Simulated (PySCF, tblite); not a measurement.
# C4H3IO: NMR shieldings, spin-spin couplings, relativistic core levels, part 3 of 3

tblite 0.8.0 and PySCF 2.14.0. Atoms count from 0. Earlier steps stand in the parts before.

## (11) NMR shieldings: PBE0/pcJ-1 I:dyall-v2z, spin-free

Job settings and geometry (Å):

```
{"job": {"kind": "hnmr", "xc": "PBE0", "basis": {"default": "pcJ-1", "I": "dyall-v2z"}, "rel": "sf", "two": true}, "charge": 0, "multiplicity": 1}
I      3.140724    -0.353765    -0.358460
C      1.099691    -0.155881    -0.127267
C      0.301099     0.948372    -0.047910
C     -1.028021     0.442349     0.103901
C     -0.919688    -0.915537     0.103769
O      0.373644    -1.283702    -0.034922
H      0.622971     1.985535    -0.092733
H     -1.944794     1.020192     0.199666
H     -1.638662    -1.725773     0.189358
```

Level: PBE0/pcJ-1 I:dyall-v2z GIAO NMR shielding, X2C without spin-orbit coupling but with the spin-dependent field terms, Gaussian nuclei, gas phase.

Output:

```text
spin-free SCF
coarse grid: 41344 points
cycle   1  E = -7344.5633142676  dE =  8.475e-01  |g| = 5.077e-01  |ddm| = 3.095e+00
cycle   2  E = -7344.5255698671  dE =  3.774e-02  |g| = 6.498e-01  |ddm| = 6.963e-01
cycle   3  E = -7344.6052578809  dE = -7.969e-02  |g| = 9.916e-02  |ddm| = 4.430e-01
cycle   4  E = -7344.6065570567  dE = -1.299e-03  |g| = 6.399e-02  |ddm| = 1.341e-01
cycle   5  E = -7344.6075533290  dE = -9.963e-04  |g| = 1.219e-02  |ddm| = 6.172e-02
cycle   6  E = -7344.6075785681  dE = -2.524e-05  |g| = 4.002e-03  |ddm| = 1.060e-02
cycle   7  E = -7344.6075809736  dE = -2.406e-06  |g| = 1.356e-03  |ddm| = 3.390e-03
final grid: 86200 points
cycle   8  E = -7344.6083301334  dE = -2.826e-06  |g| = 4.248e-03  |ddm| = 3.303e-03
cycle   9  E = -7344.6083262633  dE =  3.870e-06  |g| = 4.939e-03  |ddm| = 5.607e-03
cycle  10  E = -7344.6083308624  dE = -4.599e-06  |g| = 1.755e-03  |ddm| = 4.900e-03
cycle  11  E = -7344.6083314981  dE = -6.356e-07  |g| = 3.806e-04  |ddm| = 1.373e-03
cycle  12  E = -7344.6083315223  dE = -2.427e-08  |g| = 5.741e-05  |ddm| = 3.608e-04
cycle  13  E = -7344.6083315231  dE = -7.640e-10  |g| = 4.566e-06  |ddm| = 4.801e-05
converged SCF energy = -7344.6083315231
two-component SCF
cycle   1  E = -7344.6083315233  dE = -7.345e+03  |FDS-SDF| = 4.566e-06
cycle   2  E = -7344.6083315233  dE = -2.001e-11  |FDS-SDF| = 4.805e-06
converged, E = -7344.6083315233

Field gradients (au) and densities at the nuclei (bohr^-3)
atom        Vxx        Vyy        Vzz        centre      nuclear mean
  0 I     -6.4792    -6.7597    13.2389     245863.240     238057.137
  1 C     -0.1451    -0.1715     0.3166        125.866        125.864
  2 C     -0.0473    -0.0948     0.1421        125.844        125.842
  3 C     -0.0480    -0.1184     0.1664        125.844        125.842
  4 C     -0.0210    -0.3094     0.3304        125.875        125.873
  5 O     -0.7011    -0.7796     1.4807        311.071        311.061
  6 H     -0.1422    -0.1669     0.3091          0.467          0.467
  7 H     -0.1428    -0.1658     0.3086          0.467          0.467
  8 H     -0.1334    -0.1712     0.3046          0.469          0.469
without picture change
  0 I                           14.4253                    537990.556

Core orbital energies (eV)
atom   shell        mean    spread
  0 I  1s       -33020.979   0.000
  0 I  2s        -5126.910   0.000
  0 I  3s        -1045.611   0.000
  0 I  4s         -187.976   0.000
  0 I  5s          -19.890   0.000
  0 I  2p1/2     -4603.494   0.000
  0 I  2p3/2     -4603.436   0.000
  0 I  3p1/2      -874.583   0.000
  0 I  3p3/2      -874.415   0.000
  0 I  4p1/2      -133.886   0.000
  0 I  4p3/2      -133.455   0.004
  0 I  3d3/2      -616.607   0.040
  0 I  3d5/2      -616.505   0.121
  0 I  4d3/2       -53.501   0.148
  0 I  4d5/2       -53.168   0.380

Shielding tensors (ppm)
atom      isotropic    diamagn.    paramagn.     s11        s22        s33       span
  0 I      4559.89     5073.41     -513.52    3316.29    3809.24    6554.15    3237.86
  1 C        45.96      252.80     -206.84     -25.19      72.83      90.23     115.41
  2 C        58.73      253.58     -194.85     -37.55      70.57     143.17     180.72
  3 C        66.13      254.72     -188.59     -19.64      58.33     159.70     179.34
  4 C        33.40      253.12     -219.72     -39.83      33.68     106.36     146.19
  5 O         9.94      394.72     -384.78    -102.09     -81.76     213.67     315.75
  6 H        24.64       30.21       -5.57      21.18      23.69      29.05       7.87
  7 H        24.69       29.99       -5.29      22.59      24.76      26.73       4.14
  8 H        23.73       29.12       -5.39      20.79      23.84      26.55       5.76
```

Wall time 89 s (1 thread of AMD EPYC 9R14, shared host); peak memory 1.6 GiB.

## (12) Spin-spin couplings: PBE0/pcJ-1 I:dyall-v2z, spin-free

The job, as its differences from that of step 11:

```diff
@@ -1,2 +1,2 @@
-{"job": {"kind": "hnmr", "xc": "PBE0", "basis": {"default": "pcJ-1", "I": "dyall-v2z"}, "rel": "sf", "two": true}, "charge": 0, "multiplicity": 1}
+{"job": {"kind": "hj", "xc": "PBE0", "basis": {"default": "pcJ-1", "I": "dyall-v2z"}, "rel": "sf", "atoms": [0]}, "charge": 0, "multiplicity": 1}
 I      3.140724    -0.353765    -0.358460
```

Level: PBE0/pcJ-1 I:dyall-v2z indirect spin-spin coupling, X2C without spin-orbit coupling, Gaussian nuclei, gas phase.

Output:

```text
spin-free SCF
coarse grid: 41344 points
cycle   1  E = -7344.5633142676  dE =  8.475e-01  |g| = 5.077e-01  |ddm| = 3.095e+00
cycle   2  E = -7344.5255698671  dE =  3.774e-02  |g| = 6.498e-01  |ddm| = 6.963e-01
cycle   3  E = -7344.6052578809  dE = -7.969e-02  |g| = 9.916e-02  |ddm| = 4.430e-01
cycle   4  E = -7344.6065570567  dE = -1.299e-03  |g| = 6.399e-02  |ddm| = 1.341e-01
cycle   5  E = -7344.6075533290  dE = -9.963e-04  |g| = 1.219e-02  |ddm| = 6.172e-02
cycle   6  E = -7344.6075785681  dE = -2.524e-05  |g| = 4.002e-03  |ddm| = 1.060e-02
cycle   7  E = -7344.6075809736  dE = -2.406e-06  |g| = 1.356e-03  |ddm| = 3.390e-03
final grid: 86200 points
cycle   8  E = -7344.6083301334  dE = -2.826e-06  |g| = 4.248e-03  |ddm| = 3.303e-03
cycle   9  E = -7344.6083262633  dE =  3.870e-06  |g| = 4.939e-03  |ddm| = 5.607e-03
cycle  10  E = -7344.6083308624  dE = -4.599e-06  |g| = 1.755e-03  |ddm| = 4.900e-03
cycle  11  E = -7344.6083314981  dE = -6.356e-07  |g| = 3.806e-04  |ddm| = 1.373e-03
cycle  12  E = -7344.6083315223  dE = -2.427e-08  |g| = 5.741e-05  |ddm| = 3.608e-04
cycle  13  E = -7344.6083315231  dE = -7.640e-10  |g| = 4.566e-06  |ddm| = 4.801e-05
converged SCF energy = -7344.6083315231
two-component SCF
cycle   1  E = -7344.6083315233  dE = -7.345e+03  |FDS-SDF| = 4.566e-06
cycle   2  E = -7344.6083315233  dE = -2.001e-11  |FDS-SDF| = 4.805e-06
converged, E = -7344.6083315233

Indirect spin-spin couplings
  i        j     bonds      J/Hz   K/1e19 T2/J   anisotropy/Hz
  0 127I    1  13C    1     -357.81     -587.89       370.2
  0 127I    2  13C    2      -20.47      -33.62       -80.7
  0 127I    3  13C    3       -8.66      -14.23        24.5
  0 127I    4  13C    3      -16.64      -27.34       -40.8
  0 127I    5  17O    2       20.54      -62.58       -92.5
  0 127I    6   1H    3       -3.26       -1.35        13.1
  0 127I    7   1H    4       -0.79       -0.33         7.1
  0 127I    8   1H    4       -3.30       -1.36        12.0
```

Wall time 83 s (1 thread of AMD EPYC 9R14, shared host); peak memory 1.2 GiB.

## (13) NMR shieldings: GIAO PBE0/pcJ-1 I:def2-TZVP (core potentials), core potentials from Rb on, else non-relativistic

The job, as its differences from that of step 12:

```diff
@@ -1,2 +1,2 @@
-{"job": {"kind": "hj", "xc": "PBE0", "basis": {"default": "pcJ-1", "I": "dyall-v2z"}, "rel": "sf", "atoms": [0]}, "charge": 0, "multiplicity": 1}
+{"job": {"kind": "hnmr", "xc": "PBE0", "basis": {"default": "pcJ-1", "I": "def2-TZVP"}, "rel": "ecp", "pop": false}, "charge": 0, "multiplicity": 1}
 I      3.140724    -0.353765    -0.358460
```

Level: GIAO PBE0/pcJ-1 I:def2-TZVP NMR shielding, scalar-relativistic core potentials on the heavy atoms, no spin-orbit coupling, gas phase.

Output:

```text
coarse grid: 41344 points
cycle   1  E = -523.2080934039  dE = -3.752e+01  |g| = 3.934e+00  |ddm| = 1.923e+01
cycle   2  E = -502.3013205823  dE =  2.091e+01  |g| = 7.583e+00  |ddm| = 2.125e+01
cycle   3  E = -524.9922554073  dE = -2.269e+01  |g| = 2.041e+00  |ddm| = 2.001e+01
cycle   4  E = -525.7524144989  dE = -7.602e-01  |g| = 1.966e+00  |ddm| = 4.954e+00
cycle   5  E = -526.7282896038  dE = -9.759e-01  |g| = 6.459e-01  |ddm| = 1.482e+00
cycle   6  E = -526.8298015956  dE = -1.015e-01  |g| = 4.366e-01  |ddm| = 8.690e-01
cycle   7  E = -526.8732249856  dE = -4.342e-02  |g| = 1.553e-01  |ddm| = 3.867e-01
cycle   8  E = -526.8785186014  dE = -5.294e-03  |g| = 7.462e-02  |ddm| = 1.422e-01
cycle   9  E = -526.8797955507  dE = -1.277e-03  |g| = 1.914e-02  |ddm| = 7.081e-02
cycle  10  E = -526.8798714790  dE = -7.593e-05  |g| = 6.458e-03  |ddm| = 2.149e-02
cycle  11  E = -526.8798785953  dE = -7.116e-06  |g| = 2.483e-03  |ddm| = 5.684e-03
final grid: 86200 points
cycle  12  E = -526.8799123325  dE =  5.805e-07  |g| = 3.233e-03  |ddm| = 7.004e-03
cycle  13  E = -526.8799108320  dE =  1.500e-06  |g| = 4.221e-03  |ddm| = 7.353e-03
cycle  14  E = -526.8799148582  dE = -4.026e-06  |g| = 4.212e-04  |ddm| = 3.796e-03
cycle  15  E = -526.8799148974  dE = -3.917e-08  |g| = 8.054e-05  |ddm| = 3.944e-04
cycle  16  E = -526.8799148989  dE = -1.484e-09  |g| = 1.505e-05  |ddm| = 8.700e-05
cycle  17  E = -526.8799148989  dE = -4.741e-11  |g| = 5.623e-06  |ddm| = 1.610e-05
converged SCF energy = -526.8799148989

GIAO shielding tensors (ppm)
atom      isotropic    diamagn.    paramagn.     s11        s22        s33       span
  0 I          nan         nan         nan        nan        nan        nan        nan
  1 C       44.935     247.547    -202.612    -26.797     72.527     89.075    115.872
  2 C       57.139     254.296    -197.157    -40.148     69.336    142.228    182.376
  3 C       64.945     255.335    -190.390    -20.715     56.925    158.626    179.340
  4 C       32.227     253.253    -221.026    -40.995     32.509    105.169    146.164
  5 O        6.214     396.498    -390.284   -103.403    -86.391    208.436    311.839
  6 H       24.625      30.205      -5.579     21.271     23.650     28.956      7.685
  7 H       24.696      29.819      -5.123     22.661     24.724     26.703      4.042
  8 H       23.724      28.922      -5.198     20.813     23.795     26.565      5.753
```

It took 15 s on 1 thread of AMD EPYC 9R14, shared host; peak memory 1.1 GiB.

An atom whose core is replaced by a potential has no meaningful shielding, so its row holds no numbers.

## (14) Shieldings side by side

| run | I0 | C1 | O5 | C2 | C4 | C3 | H7 | time |
| --- | --- | --- | --- | --- | --- | --- | --- | --- |
| step 5, PBE0/pcJ-1 I:dyall-v2z, spin–orbit | 4845.1 | 97.9 | 11.8 | 57.1 | 33.5 | 66.0 | 24.8 | 2.1 min |
| step 8, PBE0/pcJ-1 I:dyall-v2z, non-relativistic | 3593.0 | 48.9 | 7.2 | 56.4 | 31.8 | 64.9 | 24.7 | 35 s |
| step 10, PBE0/pcJ-1 I:dyall-v2z, spin-free | 3500.6 | 44.7 | 6.8 | 57.7 | 32.3 | 65.1 | 24.7 | 39 s |
| step 11, PBE0/pcJ-1 I:dyall-v2z, spin-free with spin-dependent field terms | 4559.9 | 46.0 | 9.9 | 58.7 | 33.4 | 66.1 | 24.7 | 89 s |
| step 13, GIAO PBE0/pcJ-1 I:def2-TZVP (core potentials), core potentials from Rb on, else non-relativistic | – | 44.9 | 6.2 | 57.1 | 32.2 | 64.9 | 24.7 | 15 s |

## (15) Results

The summary covers parts 1 to 3.

```
                                                                                                              quantity                                                       value
                                                                             strongest single infrared mode (GFN2-xTB)                                        1448 cm⁻¹, 63 km/mol
                                                                                          zero-point energy (GFN2-xTB)                                               36.6 kcal/mol
                                                                                                           point group                                                          Cs
                                                                                  rotational constants (main isotopes)                                        9.31, 1.01, 0.91 GHz
                                          energy from spin-orbit coupling (step 5, PBE0/pcJ-1 I:dyall-v2z, spin–orbit)                                                  -1.2352 Eh
                                                               shieldings (step 5, PBE0/pcJ-1 I:dyall-v2z, spin–orbit)  I0 4845.1, C1 97.9, C2 57.1, C3 66.0, C4 33.5, O5 11.8 ppm
                                                                                 surface potential, least and greatest                                          -0.80 V and 1.41 V
                                          energy from spin-orbit coupling (step 6, PBE0/pcJ-1 I:dyall-v2z, spin–orbit)                                                  -1.2352 Eh
                                                 largest reduced coupling (step 6, PBE0/pcJ-1 I:dyall-v2z, spin–orbit)                    I0–C1: J = -290.3 Hz, K = -477·10¹⁹ T²/J
                                                  I0 3d5/2 binding energy (step 7, PBE0/pcJ-1 I:dyall-v2z, spin–orbit)                                    624.2 eV, 3d3/2 636.0 eV
                                                  I0 4d5/2 binding energy (step 7, PBE0/pcJ-1 I:dyall-v2z, spin–orbit)                                      56.7 eV, 4d3/2 58.4 eV
                                          energy from spin-orbit coupling (step 7, PBE0/pcJ-1 I:dyall-v2z, spin–orbit)                                                  -1.2352 Eh
                                                         shieldings (step 8, PBE0/pcJ-1 I:dyall-v2z, non-relativistic)   I0 3593.0, C1 48.9, C2 56.4, C3 64.9, C4 31.8, O5 7.2 ppm
                                           largest reduced coupling (step 9, PBE0/pcJ-1 I:dyall-v2z, non-relativistic)                    I0–C1: J = -226.0 Hz, K = -371·10¹⁹ T²/J
                                                               shieldings (step 10, PBE0/pcJ-1 I:dyall-v2z, spin-free)   I0 3500.6, C1 44.7, C2 57.7, C3 65.1, C4 32.3, O5 6.8 ppm
                               shieldings (step 11, PBE0/pcJ-1 I:dyall-v2z, spin-free with spin-dependent field terms)   I0 4559.9, C1 46.0, C2 58.7, C3 66.1, C4 33.4, O5 9.9 ppm
                                                 largest reduced coupling (step 12, PBE0/pcJ-1 I:dyall-v2z, spin-free)                    I0–C1: J = -357.8 Hz, K = -588·10¹⁹ T²/J
shieldings (step 13, GIAO PBE0/pcJ-1 I:def2-TZVP (core potentials), core potentials from Rb on, else non-relativistic)              C1 44.9, C2 57.1, C3 64.9, C4 32.2, O5 6.2 ppm
```

What this shows: All 21 modes are real, so the xTB geometry is a minimum. The strongest single mode, at 1448 cm⁻¹, is carried by C1, C4, C3, C2. GFN2-xTB is a fitted tight-binding method: band positions and strengths are rough. Its intensities can rank the bands wrongly. Relaxing lowered the energy by 0.131 eV in 8 steps; the close pair that moved most is C2–C3, from 1.366 to 1.430 Å (PBE0/def2-SVP). No frequency check was run at this level, so the end point may be a saddle. In step 5, I0 has the widest tensor, 2380 ppm. At PBE0/dyall-v2z+pcJ-1, counted by nearest atom on the grid, the HOMO lies on I0 32 %; C1, C4 about 20 % each, the LUMO on I0 61 %; C1 30 %. Couplings to heavy atoms from non-relativistic runs lack large relativistic terms. The steps not marked spin–orbit leave spin-orbit coupling out. I0 moves most between the runs, by 1344 ppm; the labels say what changes from run to run.
